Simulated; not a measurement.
# ThTe (CuPt type): from the first guess to the electronic structure, part 2 of 3

Aim: bring ThTe (CuPt type) to zero pressure, then compute its bands, density of states and charges. The cell was built by placing the elements on the sites of a structure type; the runs don't test whether it is the stable form.

DFT PBEsol, scalar-relativistic, plane waves, PAW.

**4. The same volume on a finer mesh, shape and atoms relaxed**

The input, input.yaml:

```yaml
crystal:
  lattice:
    - [1.962399572, 1.1329919211, 4.4308454668]
    - [-1.962399572, 1.1329919211, 4.4308454668]
    - [0.0, -2.2659838423, 4.4308454668]
  atoms:
    - { symbol: Th, position: [0.5, 0.5, 0.5] }
    - { symbol: Te, position: [0.0, 0.0, 0.0] }
basis:
  ecutwfc: 420
  ecutrho_ratio: 4
kpoints:
  mp_grid: { grid: [10, 10, 10] }
hamiltonian:
  xc: pbesol
scf:
  occupations: { method: gaussian, width: 0.05 }
output:
  forces: true
  stress: true
  eigenvalues: true
relax:
  f_tol: 0.01
  max_steps: 40
  cell: { stress_tol: 0.1, fix: [volume] }
```

Started as:

```bash
dft run input.yaml --threads 4 --pin off --max-ram 4096MiB --backend cpu --events-out ev --progress --plain --runs-dir out
```

Standard output:

```text
Warning: RAYON_NUM_THREADS=4 ignored (pool sized by the plan → 4); use --threads N
[... 7 set-up lines as earlier in the session ...]
Crystal: 2 atoms, lattice volume = 59.109 Å³
Basis set: ecut = 420 eV, 1185 PW (Γ), exchange–correlation on 72×72×72 points (8 copies of the dense FFT grid, shifted against one another)
Bands: 18, of which v1, the nominal top of the filled ones, is band 14 counted from 1 (13 counted from 0)
[... 2 set-up lines as earlier in the session ...]
k-points: 116 of 1000
[... 10 set-up lines as earlier in the session ...]
SCF iter   1: F=—  HF=-19959.683975 eV  |F-HF|=—  |Δ(HF+E_count)|=         —  Δρ=3.55e-3  dr2=7.47e-3  ethr=1.77e-3  ⟨swp⟩=5.8  Hψ=9859  notcnv=0
preconditioner: auto → Kerker (q_TF=auto, 2.409 Å⁻¹)  [metal: Δε(μ)=0.029 eV  Ē_g=11.026 eV  σ=0.050 eV  W_gap=0.31  n_scr=14 (ndim 8)  ℏωp=19.3 eV  f_vac=0.000  D(μ)=2.05/eV (n_scr^D=14)]
SCF iter   2: F=—  HF=-19959.681709 eV  |F-HF|=—  |Δ(HF+E_count)|=   2.27e-3  Δρ=1.97e-3  dr2=2.17e-3  ethr=2.67e-5  ⟨swp⟩=2.1  Hψ=4395  notcnv=0  defer=3
SCF iter   3: F=—  HF=-19959.681444 eV  |F-HF|=—  |Δ(HF+E_count)|=   2.65e-4  Δρ=3.61e-4  dr2=9.24e-5  ethr=7.76e-6  ⟨swp⟩=3.0  Hψ=4071  notcnv=0  defer=3
SCF iter   4: F=—  HF=-19959.681421 eV  |F-HF|=—  |Δ(HF+E_count)|=   2.28e-5  Δρ=1.23e-4  dr2=1.32e-5  ethr=3.30e-7  ⟨swp⟩=2.0  Hψ=3570  notcnv=0  defer=3
SCF iter   5: F=—  HF=-19959.681419 eV  |F-HF|=—  |Δ(HF+E_count)|=   2.80e-6  Δρ=3.58e-5  dr2=1.52e-6  ethr=4.70e-8  ⟨swp⟩=2.2  Hψ=2426  notcnv=0  defer=3
SCF iter   6: F=-19959.681418 eV  HF=-19959.681418 eV  |F-HF|=4.90e-8  |Δ(HF+E_count)|=   3.66e-7  Δρ=9.34e-6  dr2=7.78e-8  ethr=3.57e-10  ⟨swp⟩=5.2  Hψ=11740  notcnv=0
SCF 1 converged in 6 iterations: F = -19959.681418 eV  dr2 = 7.78e-8
relax step   1: F+E_penalty+E_count = -19959.68141822 eV  Δ(F+E_penalty+E_count) = +0.000e0 eV  max|allowed force component| = 8.415e-30 eV/Å  Δτ_max = 0.0000 Å  P = +0.276 GPa  Ω = 59.109 Å³  fix = [volume]  reactions: volume +0.276 GPa  (6 SCF iters, dr2 threshold 1.00e-7 eV, accepted)
[... 2 set-up lines as earlier in the session ...]
iter 1 solved again at ethr=4.85e-6 eV; its pass at ethr=3.10e-3 eV (dr2=1.36e-3 eV) is discarded
SCF iter   1: F=—  HF=-19959.689086 eV  |F-HF|=—  |Δ(HF+E_count)|=         —  Δρ=1.22e-3  dr2=1.38e-3  ethr=4.85e-6  ⟨swp⟩=2.0  Hψ=16253  notcnv=0
preconditioner: auto → Kerker (q_TF=auto, 2.409 Å⁻¹)  [metal: Δε(μ)=0.019 eV  Ē_g=11.026 eV  σ=0.050 eV  W_gap=0.21  n_scr=14 (ndim 8)  ℏωp=19.3 eV  f_vac=0.000  D(μ)=1.68/eV (n_scr^D=14)]
SCF iter   2: F=—  HF=-19959.688820 eV  |F-HF|=—  |Δ(HF+E_count)|=   2.66e-4  Δρ=7.17e-4  dr2=5.38e-4  ethr=4.85e-6  ⟨swp⟩=1.6  Hψ=2177  notcnv=0
SCF iter   3: F=—  HF=-19959.688655 eV  |F-HF|=—  |Δ(HF+E_count)|=   1.65e-4  Δρ=1.44e-4  dr2=3.55e-5  ethr=1.92e-6  ⟨swp⟩=2.4  Hψ=3101  notcnv=0
SCF iter   4: F=—  HF=-19959.688645 eV  |F-HF|=—  |Δ(HF+E_count)|=   1.04e-5  Δρ=3.68e-5  dr2=1.31e-6  ethr=1.27e-7  ⟨swp⟩=2.0  Hψ=2625  notcnv=0
SCF iter   5: F=-19959.688645 eV  HF=-19959.688645 eV  |F-HF|=3.82e-8  |Δ(HF+E_count)|=   1.78e-7  Δρ=1.06e-5  dr2=6.84e-8  ethr=7.14e-10  ⟨swp⟩=8.0  Hψ=11415  notcnv=0
SCF 2 converged in 5 iterations: F = -19959.688645 eV  dr2 = 6.84e-8
relax step   2: F+E_penalty+E_count = -19959.68864459 eV  Δ(F+E_penalty+E_count) = -7.226e-3 eV  max|allowed force component| = 1.052e-29 eV/Å  Δτ_max = 0.0000 Å  P = +0.561 GPa  Ω = 59.109 Å³  energy of the carried Pulay correction = +8.892e-6 eV  fix = [volume]  reactions: volume +0.561 GPa  (5 SCF iters, dr2 threshold 2.00e-7 eV, accepted)
Basis set: ecut = 420 eV, 1141 PW (Γ), exchange–correlation on 72×72×72 points (8 copies of the dense FFT grid, shifted against one another)
iter 1 solved again at ethr=5.57e-5 eV; its pass at ethr=3.10e-3 eV (dr2=1.56e-2 eV) is discarded
SCF iter   1: F=—  HF=-19959.714054 eV  |F-HF|=—  |Δ(HF+E_count)|=         —  Δρ=3.95e-3  dr2=1.58e-2  ethr=5.57e-5  ⟨swp⟩=2.0  Hψ=17545  notcnv=0
preconditioner: auto → Kerker (q_TF=auto, 2.409 Å⁻¹)  [metal: Δε(μ)=0.024 eV  Ē_g=11.101 eV  σ=0.050 eV  W_gap=0.26  n_scr=14 (ndim 8)  ℏωp=19.3 eV  f_vac=0.000  D(μ)=1.40/eV (n_scr^D=14)]
SCF iter   2: F=—  HF=-19959.710856 eV  |F-HF|=—  |Δ(HF+E_count)|=   3.20e-3  Δρ=2.31e-3  dr2=6.19e-3  ethr=5.57e-5  ⟨swp⟩=2.1  Hψ=2656  notcnv=0
SCF iter   3: F=—  HF=-19959.708834 eV  |F-HF|=—  |Δ(HF+E_count)|=   2.02e-3  Δρ=4.49e-4  dr2=3.42e-4  ethr=2.21e-5  ⟨swp⟩=2.3  Hψ=3203  notcnv=0
SCF iter   4: F=—  HF=-19959.708744 eV  |F-HF|=—  |Δ(HF+E_count)|=   9.04e-5  Δρ=1.20e-4  dr2=1.35e-5  ethr=1.22e-6  ⟨swp⟩=2.0  Hψ=2688  notcnv=0
SCF iter   5: F=—  HF=-19959.708744 eV  |F-HF|=—  |Δ(HF+E_count)|=   1.38e-7  Δρ=3.62e-5  dr2=8.21e-7  ethr=4.82e-8  ⟨swp⟩=3.0  Hψ=3764  notcnv=0
SCF iter   6: F=-19959.708744 eV  HF=-19959.708744 eV  |F-HF|=7.44e-9  |Δ(HF+E_count)|=   2.27e-7  Δρ=8.60e-6  dr2=3.44e-8  ethr=7.14e-10  ⟨swp⟩=7.9  Hψ=11185  notcnv=0
SCF 3 converged in 6 iterations: F = -19959.708744 eV  dr2 = 3.44e-8
relax step   3: F+E_penalty+E_count = -19959.70874379 eV  Δ(F+E_penalty+E_count) = -2.010e-2 eV  max|allowed force component| = 1.473e-29 eV/Å  Δτ_max = 0.0000 Å  P = +1.389 GPa  Ω = 59.109 Å³  energy of the carried Pulay correction = +3.646e-5 eV  fix = [volume]  reactions: volume +1.389 GPa  (6 SCF iters, dr2 threshold 2.00e-7 eV, accepted)
[... 9 lines left out ...]
relax step   4: F+E_penalty+E_count = -19959.71215107 eV  Δ(F+E_penalty+E_count) = -3.407e-3 eV  max|allowed force component| = 2.120e-30 eV/Å  Δτ_max = 0.0000 Å  P = +1.989 GPa  Ω = 59.109 Å³  energy of the carried Pulay correction = +6.349e-5 eV  fix = [volume]  reactions: volume +1.989 GPa  (6 SCF iters, dr2 threshold 2.00e-7 eV, accepted)
[... 11 lines left out ...]
relax step   5: F+E_penalty+E_count = -19959.71247734 eV  Δ(F+E_penalty+E_count) = -3.263e-4 eV  max|allowed force component| = 8.415e-30 eV/Å  Δτ_max = 0.0000 Å  P = +1.922 GPa  Ω = 59.109 Å³  energy of the carried Pulay correction = +6.009e-5 eV  fix = [volume]  reactions: volume +1.922 GPa  (7 SCF iters, accepted)
[... 9 lines left out ...]
relax step   6: F+E_penalty+E_count = -19959.71101903 eV  Δ(F+E_penalty+E_count) = +1.458e-3 eV  max|allowed force component| = 1.788e-29 eV/Å  Δτ_max = 0.0000 Å  P = +1.497 GPa  Ω = 59.109 Å³  energy of the carried Pulay correction = +4.102e-5 eV  fix = [volume]  (6 SCF iters, dr2 threshold 2.52e-8 eV, rejected (line search))
[... 12 lines left out ...]
relax step   7: F+E_penalty+E_count = -19959.71288186 eV  Δ(F+E_penalty+E_count) = -4.045e-4 eV  max|allowed force component| = 8.625e-29 eV/Å  Δτ_max = 0.0000 Å  P = +1.837 GPa  Ω = 59.109 Å³  energy of the carried Pulay correction = +5.617e-5 eV  fix = [volume]  reactions: volume +1.837 GPa  (8 SCF iters, accepted)
[... 11 lines left out ...]
relax step   8: F+E_penalty+E_count = -19959.71162463 eV  Δ(F+E_penalty+E_count) = +1.257e-3 eV  max|allowed force component| = 2.630e-31 eV/Å  Δτ_max = 0.0000 Å  P = +1.534 GPa  Ω = 59.109 Å³  energy of the carried Pulay correction = +4.266e-5 eV  fix = [volume]  (8 SCF iters, rejected (line search))
[... 11 lines left out ...]
relax step   9: F+E_penalty+E_count = -19959.71306936 eV  Δ(F+E_penalty+E_count) = -1.875e-4 eV  max|allowed force component| = 7.363e-30 eV/Å  Δτ_max = 0.0000 Å  P = +1.773 GPa  Ω = 59.109 Å³  energy of the carried Pulay correction = +5.332e-5 eV  fix = [volume]  reactions: volume +1.773 GPa  (8 SCF iters, accepted)
Basis set: ecut = 420 eV, 1141 PW (Γ), exchange–correlation on 64×64×64 points (8 copies of the dense FFT grid, shifted against one another)
[... 1 set-up line as earlier in the session ...]
iter 1 solved again at ethr=9.69e-8 eV; its pass at ethr=3.10e-3 eV (dr2=2.71e-5 eV) is discarded
SCF iter   1: F=—  HF=-19959.713179 eV  |F-HF|=—  |Δ(HF+E_count)|=         —  Δρ=2.53e-4  dr2=1.19e-6  ethr=9.69e-8  ⟨swp⟩=3.8  Hψ=17006  notcnv=0
preconditioner: auto → Kerker (q_TF=auto, 2.409 Å⁻¹)  [metal: Δε(μ)=0.004 eV  Ē_g=11.161 eV  σ=0.050 eV  W_gap=0.04  n_scr=14 (ndim 8)  ℏωp=19.3 eV  f_vac=0.000  D(μ)=1.89/eV (n_scr^D=14)]
SCF iter   2: F=—  HF=-19959.713209 eV  |F-HF|=—  |Δ(HF+E_count)|=   3.02e-5  Δρ=1.29e-4  dr2=3.19e-7  ethr=4.24e-9  ⟨swp⟩=1.8  Hψ=2553  notcnv=0
SCF iter   3: F=—  HF=-19959.713220 eV  |F-HF|=—  |Δ(HF+E_count)|=   1.04e-5  Δρ=1.95e-6  dr2=5.04e-10  ethr=1.14e-9  ⟨swp⟩=2.1  Hψ=3233  notcnv=0
SCF iter   4: F=-19959.713220 eV  HF=-19959.713220 eV  |F-HF|=6.91e-11  |Δ(HF+E_count)|=  7.86e-10  Δρ=4.72e-7  dr2=4.15e-11  ethr=1.00e-12  ⟨swp⟩=7.1  Hψ=10666  notcnv=0
SCF 10 converged in 4 iterations: F = -19959.713220 eV  dr2 = 4.15e-11
relax step  10: F+E_penalty+E_count = -19959.71321974 eV  Δ(F+E_penalty+E_count) = -1.504e-4 eV  max|allowed force component| = 1.052e-30 eV/Å  Δτ_max = 0.0000 Å  P = +1.781 GPa  Ω = 59.109 Å³  fix = [volume]  reactions: volume +1.781 GPa  stress off target by 2.20e-2 GPa on what of the cell is left free  SCF on the basis re-selected at this cell (its energy is not comparable with the rows above)  (4 SCF iters)
basis re-selected at this cell: Δ(F+E_penalty+E_count) = -1.504e-4 eV, ΔP = +0.008 GPa vs the last step (what re-selecting the basis moved, of the pressure what is left beyond the Pulay correction that the steps carried, after the strain that the cell walked since its last selection, with what the two solves' SCF thresholds leave and, on support functions, any second-order correction that the steps lacked; it is no measure of the basis error at this ecutwfc). The dense FFT grid was sized anew with the basis: this SCF ran on 32×32×32 points, the steps before it on 36×36×36, so part of this shift can come from that change (see relax.cell in the input reference). This SCF's stress stands 2.20e-2 GPa from its target on what of the cell is left free (relax.cell.stress_tol is 1.00e-1 GPa) and its largest allowed force component is 1.05e-30 eV/Å (relax.f_tol is 1.00e-2 eV/Å): within both
SCF converged after 4 iterations
Free energy (F): -19959.713220 eV
Harris-Foulkes:  -19959.713220 eV  (|F-HF|=6.91e-11)
Internal energy: -19959.710859 eV  (E = F + TS)
E sigma→0 (E₀):  -19959.712039 eV
Entropy (-TS):   -0.002361 eV (-1.181 meV/atom)
Fermi energy:    14.657844 eV
--- Per-component energies (eV) ---
  E_band       = -205.556391
  E_kinetic    = 409.912376
  E_local      = -1494.809568  (includes V_loc(G=0)·N_el)
  E_nonlocal   = -145.256993
  E_hartree    = 869.584996
  E_xc         = -510.707348
  E_vxc        = -283.996238  (∫ρ·V_xc dr)
  E_paw        = -16460.772986  (= ΣΔE_a)
  E_vpaw       = -430.575596  (= ΣTr[D̂ρ^β])
  E_aug_tail   = -0.000184  (compensation charges beyond the density's cutoff)
  E_ewald      = -2628.173295
  E_core_change = 0.512144  (= ΣΔE_core)
  E_smearing   = -0.002361  (= −TS)
  E_closure    = 0.000000  (closes the sum)
  Σ components = -19959.713220   (vs F -19959.713220, Δ=0.00e0)
--- Forces (eV/Å), atoms counted from 1 ---
  atom   1  Th     0.00000000    -0.00000000     0.00000000
  atom   2  Te     0.00000000     0.00000000    -0.00000000
  max |Σ_I F_I| component: 2.10e-30 eV/Å
--- Stress (GPa, compression-positive) ---
        1.770090       0.000000      -0.000000
        0.000000       1.770090      -0.000000
       -0.000000      -0.000000       1.803125
  P = ⅓ Tr σ = 1.7811 GPa (17.811 kbar)
--- Band table (eV; the first three rows and the last of 116) ---
  k-point 0: bands = ["-25.4548", "-22.9291", "-22.9291", "-22.8967", "-22.8899", "-22.8899", "-3.5348", "-3.1809", "-3.1809", "1.5507", "11.5479", "12.2325", "12.2325", "12.9584", "14.5959", "14.5959", "15.3637", "15.3637"]
  k-point 1: bands = ["-25.4518", "-22.9293", "-22.9291", "-22.8966", "-22.8899", "-22.8896", "-3.5355", "-3.2773", "-3.1905", "1.7217", "11.2236", "11.6615", "11.9665", "13.1704", "14.3859", "14.7309", "15.5568", "15.6113"]
  k-point 2: bands = ["-25.4439", "-22.9298", "-22.9292", "-22.8963", "-22.8898", "-22.8890", "-3.5936", "-3.4493", "-3.2155", "2.1619", "10.5277", "10.6090", "11.4329", "13.7089", "14.1878", "15.0861", "16.0113", "16.0738"]
  k-point 115: bands = ["-25.4452", "-22.9296", "-22.9296", "-22.8967", "-22.8896", "-22.8896", "-4.1745", "-3.1722", "-3.1722", "3.3166", "8.3506", "10.9565", "10.9565", "14.9267", "15.8431", "15.8431", "16.1433", "16.1991"]
--- Relaxed structure (9 steps of the walk, 7 accepted, 1 SCFs on fresh bases) ---
  F+E_penalty+E_count = -19959.71321974 eV   max|allowed force component| = 1.052e-30 eV/Å   (the final SCF, on the basis selected at the relaxed cell)
  cell:  # Å, volume = 59.1088 Å³
    - [2.059683792505465, 1.1891589920334105, 4.022169619472102]
    - [-2.059683792505465, 1.1891589920334105, 4.022169619472102]
    - [2.6461935987661734e-32, -2.3783179841122086, 4.0221696194586825]
  atoms:
    - { symbol: Th, position: [0.5000000000000001, 0.5000000000000001, 0.5000000000000001] }
    - { symbol: Te, position: [-5.047138915608993e-35, -5.047138915609271e-35, 1.0003722787503215e-34] }
```

Run time: 22 s. Hardware: 4 threads of Arm Neoverse V1, shared host; peak memory 0.49 GiB.

The steps of the relaxation:

| step | energy from step 1 (meV/atom) | largest force component (eV/Å) | pressure (GPa) | volume (Å³/atom) |
| --- | --- | --- | --- | --- |
| 1 | 0.0 | 0.000 | 0.28 | 29.554 |
| 2 | -3.6 | 0.000 | 0.56 | 29.554 |
| 3 | -13.7 | 0.000 | 1.39 | 29.554 |
| 4 | -15.4 | 0.000 | 1.99 | 29.554 |
| 5 | -15.5 | 0.000 | 1.92 | 29.554 |
| 6 | -14.8 | 0.000 | 1.50 | 29.554 |
| 7 | -15.7 | 0.000 | 1.84 | 29.554 |
| 8 | -15.1 | 0.000 | 1.53 | 29.554 |
| 9 | -15.8 | 0.000 | 1.77 | 29.554 |
| 10 | -15.9 | 0.000 | 1.78 | 29.554 |

Step 1 is the start. Steps 6, 8 were tried and not accepted. Step 10 repeats the geometry before it on a plane-wave basis chosen anew for the final cell, which shifts the energy by -0.1 meV/atom.

Read off: volume 29.554 Å³/atom, pressure 1.78 GPa, no gap.

**5. Next volume: 29.905 Å³/atom, shape and atoms relaxed**

Edit input.yaml of step 4 so:

```diff
@@ -2,5 +2,5 @@
   lattice:
-    - [1.962399572, 1.1329919211, 4.4308454668]
-    - [-1.962399572, 1.1329919211, 4.4308454668]
-    - [0.0, -2.2659838423, 4.4308454668]
+    - [2.0678039737, 1.1938471808, 4.0380267846]
+    - [-2.0678039737, 1.1938471808, 4.0380267846]
+    - [0.0, -2.3876943617, 4.0380267846]
   atoms:
```

Started as:

```bash
dft run input.yaml --threads 4 --pin off --max-ram 4096MiB --backend cpu --events-out ev --progress --plain --runs-dir out
```

Standard output (excerpt; [...] marks lines left out):

```text
Warning: RAYON_NUM_THREADS=4 ignored (pool sized by the plan → 4); use --threads N
[...]
[... 4 set-up lines as earlier in the session ...]
[...]
Crystal: 2 atoms, lattice volume = 59.811 Å³
[...]
--- Relaxed structure (1 steps of the walk, 1 accepted, 1 SCFs on fresh bases) ---
  F+E_penalty+E_count = -19959.71857555 eV   max|allowed force component| = 3.155e-30 eV/Å   (the final SCF, on the basis selected at the relaxed cell)
  cell:  # Å, volume = 59.8107 Å³
    - [2.0678039736881013, 1.1938471808235362, 4.038026784604928]
    - [-2.0678039736881013, 1.1938471808235362, 4.038026784604928]
    - [0.0, -2.3876943616970725, 4.038026784590145]
  atoms:
    - { symbol: Th, position: [0.5, 0.5, 0.5000000000000001] }
    - { symbol: Te, position: [0.0, 0.0, 0.0] }
```

Wall time 4.5 s (4 threads of Arm Neoverse V1, shared host); peak memory 0.47 GiB.

Relaxation path:

| step | energy from step 1 (meV/atom) | largest force component (eV/Å) | pressure (GPa) | volume (Å³/atom) |
| --- | --- | --- | --- | --- |
| 1 | 0.0 | 0.000 | 0.67 | 29.905 |
| 2 | 0.0 | 0.000 | 0.67 | 29.905 |

Step 1 is the start. Step 2 repeats the geometry before it on a plane-wave basis chosen anew for the final cell, which leaves the energy as it was. The run keeps the 12 symmetry operations that it found, so it can't reach a distortion that breaks them.

This gives: volume 29.905 Å³/atom, pressure 0.67 GPa, metallic.

**6. Volume 30.131 Å³/atom, shape and atoms relaxed**

Edit input.yaml of step 5 so:

```diff
@@ -2,5 +2,5 @@
   lattice:
-    - [2.0678039737, 1.1938471808, 4.0380267846]
-    - [-2.0678039737, 1.1938471808, 4.0380267846]
-    - [0.0, -2.3876943617, 4.0380267846]
+    - [2.0729947614, 1.1968440835, 4.0481634029]
+    - [-2.0729947614, 1.1968440835, 4.0481634029]
+    - [0.0, -2.393688167, 4.0481634029]
   atoms:
```

Started as:

```bash
dft run input.yaml --threads 4 --pin off --max-ram 4096MiB --backend cpu --events-out ev --progress --plain --runs-dir out
```

Standard output (excerpt; [...] marks lines left out):

```text
Warning: RAYON_NUM_THREADS=4 ignored (pool sized by the plan → 4); use --threads N
[...]
[... 4 set-up lines as earlier in the session ...]
[...]
Crystal: 2 atoms, lattice volume = 60.262 Å³
[...]
  F+E_penalty+E_count = -19959.72072790 eV   max|allowed force component| = 3.155e-29 eV/Å   (the final SCF, on the basis selected at the relaxed cell)
  cell:  # Å, volume = 60.2622 Å³
    - [2.113368488144148, 1.2201538655268964, 3.894968848349485]
    - [-2.113368488144148, 1.2201538655268964, 3.894968848349485]
    - [-5.752578466262204e-34, -2.440307731053793, 3.894968848349485]
  atoms:
    - { symbol: Th, position: [0.4999999999999999, 0.4999999999999999, 0.4999999999999999] }
    - { symbol: Te, position: [-2.167394609457718e-37, -2.1673946093873036e-37, 1.237432417612101e-37] }
```

Run time: 16 s. Hardware: 4 threads of Arm Neoverse V1, shared host; peak memory 0.48 GiB.

How the relaxation went:

| step | energy from step 1 (meV/atom) | largest force component (eV/Å) | pressure (GPa) | volume (Å³/atom) |
| --- | --- | --- | --- | --- |
| 1 | 0.0 | 0.000 | 0.00 | 30.131 |
| 2 | -0.1 | 0.000 | 0.03 | 30.131 |
| 3 | -0.3 | 0.000 | 0.12 | 30.131 |
| 4 | -0.4 | 0.000 | 0.22 | 30.131 |
| 5 | 0.1 | 0.000 | 0.55 | 30.131 |
| 6 | -0.6 | 0.000 | 0.34 | 30.131 |
| 7 | -0.6 | 0.000 | 0.34 | 30.131 |

Step 1 is the start. Step 5 was tried and not accepted. Step 7 repeats the geometry before it on a plane-wave basis chosen anew for the final cell, which leaves the energy as it was.

Read off: volume 30.131 Å³/atom, pressure 0.34 GPa, metallic.

**7. Next volume: 30.376 Å³/atom, shape and atoms relaxed**

Edit input.yaml of step 6 so:

```diff
@@ -2,5 +2,5 @@
   lattice:
-    - [2.0729947614, 1.1968440835, 4.0481634029]
-    - [-2.0729947614, 1.1968440835, 4.0481634029]
-    - [0.0, -2.393688167, 4.0481634029]
+    - [2.1190813089, 1.2234521641, 3.90549766]
+    - [-2.1190813089, 1.2234521641, 3.90549766]
+    - [0.0, -2.4469043282, 3.90549766]
   atoms:
```

Started as:

```bash
dft run input.yaml --threads 4 --pin off --max-ram 4096MiB --backend cpu --events-out ev --progress --plain --runs-dir out
```

Standard output (excerpt; [...] marks lines left out):

```text
Warning: RAYON_NUM_THREADS=4 ignored (pool sized by the plan → 4); use --threads N
[...]
[... 4 set-up lines as earlier in the session ...]
[...]
Crystal: 2 atoms, lattice volume = 60.752 Å³
[...]
--- Relaxed structure (1 steps of the walk, 1 accepted, 1 SCFs on fresh bases) ---
  F+E_penalty+E_count = -19959.72066677 eV   max|allowed force component| = 2.110e-29 eV/Å   (the final SCF, on the basis selected at the relaxed cell)
  cell:  # Å, volume = 60.7522 Å³
    - [2.1190813088756477, 1.2234521641140599, 3.90549766]
    - [-2.1190813088756477, 1.2234521641140599, 3.90549766]
    - [0.0, -2.4469043282281193, 3.90549766]
  atoms:
    - { symbol: Th, position: [0.5, 0.5, 0.49999999999999994] }
    - { symbol: Te, position: [0.0, 0.0, 0.0] }
```

Run time: 4.4 s. Hardware: 4 threads of Arm Neoverse V1, shared host; peak memory 0.47 GiB.

Step by step:

| step | energy from step 1 (meV/atom) | largest force component (eV/Å) | pressure (GPa) | volume (Å³/atom) |
| --- | --- | --- | --- | --- |
| 1 | 0.0 | 0.000 | -0.38 | 30.376 |
| 2 | 0.0 | 0.000 | -0.38 | 30.376 |

Step 1 is the start. Step 2 repeats the geometry before it on a plane-wave basis chosen anew for the final cell, which leaves the energy as it was.

This gives: volume 30.376 Å³/atom, pressure -0.38 GPa, a metal on this mesh.

**8. Stepping to 30.246 Å³/atom, shape and atoms relaxed**

Edit input.yaml of step 7 so:

```diff
@@ -2,5 +2,5 @@
   lattice:
-    - [2.1190813089, 1.2234521641, 3.90549766]
-    - [-2.1190813089, 1.2234521641, 3.90549766]
-    - [0.0, -2.4469043282, 3.90549766]
+    - [2.1160585644, 1.2217069818, 3.8999266981]
+    - [-2.1160585644, 1.2217069818, 3.8999266981]
+    - [0.0, -2.4434139636, 3.8999266981]
   atoms:
```

Started as:

```bash
dft run input.yaml --threads 4 --pin off --max-ram 4096MiB --backend cpu --events-out ev --progress --plain --runs-dir out
```

Standard output (excerpt; [...] marks lines left out):

```text
Warning: RAYON_NUM_THREADS=4 ignored (pool sized by the plan → 4); use --threads N
[...]
[... 4 set-up lines as earlier in the session ...]
[...]
Crystal: 2 atoms, lattice volume = 60.493 Å³
[...]
--- Relaxed structure (1 steps of the walk, 1 accepted, 1 SCFs on fresh bases) ---
  F+E_penalty+E_count = -19959.72097586 eV   max|allowed force component| = 2.367e-30 eV/Å   (the final SCF, on the basis selected at the relaxed cell)
  cell:  # Å, volume = 60.4926 Å³
    - [2.1160585644196126, 1.2217069817886763, 3.8999266981]
    - [-2.1160585644196126, 1.2217069817886763, 3.8999266981]
    - [0.0, -2.4434139635773526, 3.8999266981]
  atoms:
    - { symbol: Th, position: [0.5, 0.5, 0.5] }
    - { symbol: Te, position: [0.0, 0.0, 0.0] }
```

Wall time 4.4 s (4 threads of Arm Neoverse V1, shared host); peak memory 0.47 GiB.

The steps of the relaxation:

| step | energy from step 1 (meV/atom) | largest force component (eV/Å) | pressure (GPa) | volume (Å³/atom) |
| --- | --- | --- | --- | --- |
| 1 | 0.0 | 0.000 | 0.00 | 30.246 |
| 2 | 0.0 | 0.000 | 0.00 | 30.246 |

Step 1 is the start. Step 2 repeats the geometry before it on a plane-wave basis chosen anew for the final cell, which leaves the energy as it was. The run keeps the 12 symmetry operations that it found, so it can't reach a distortion that breaks them.

Result: volume 30.246 Å³/atom, pressure 0.00 GPa, metallic.

(Part 2 of 3 ends here.)
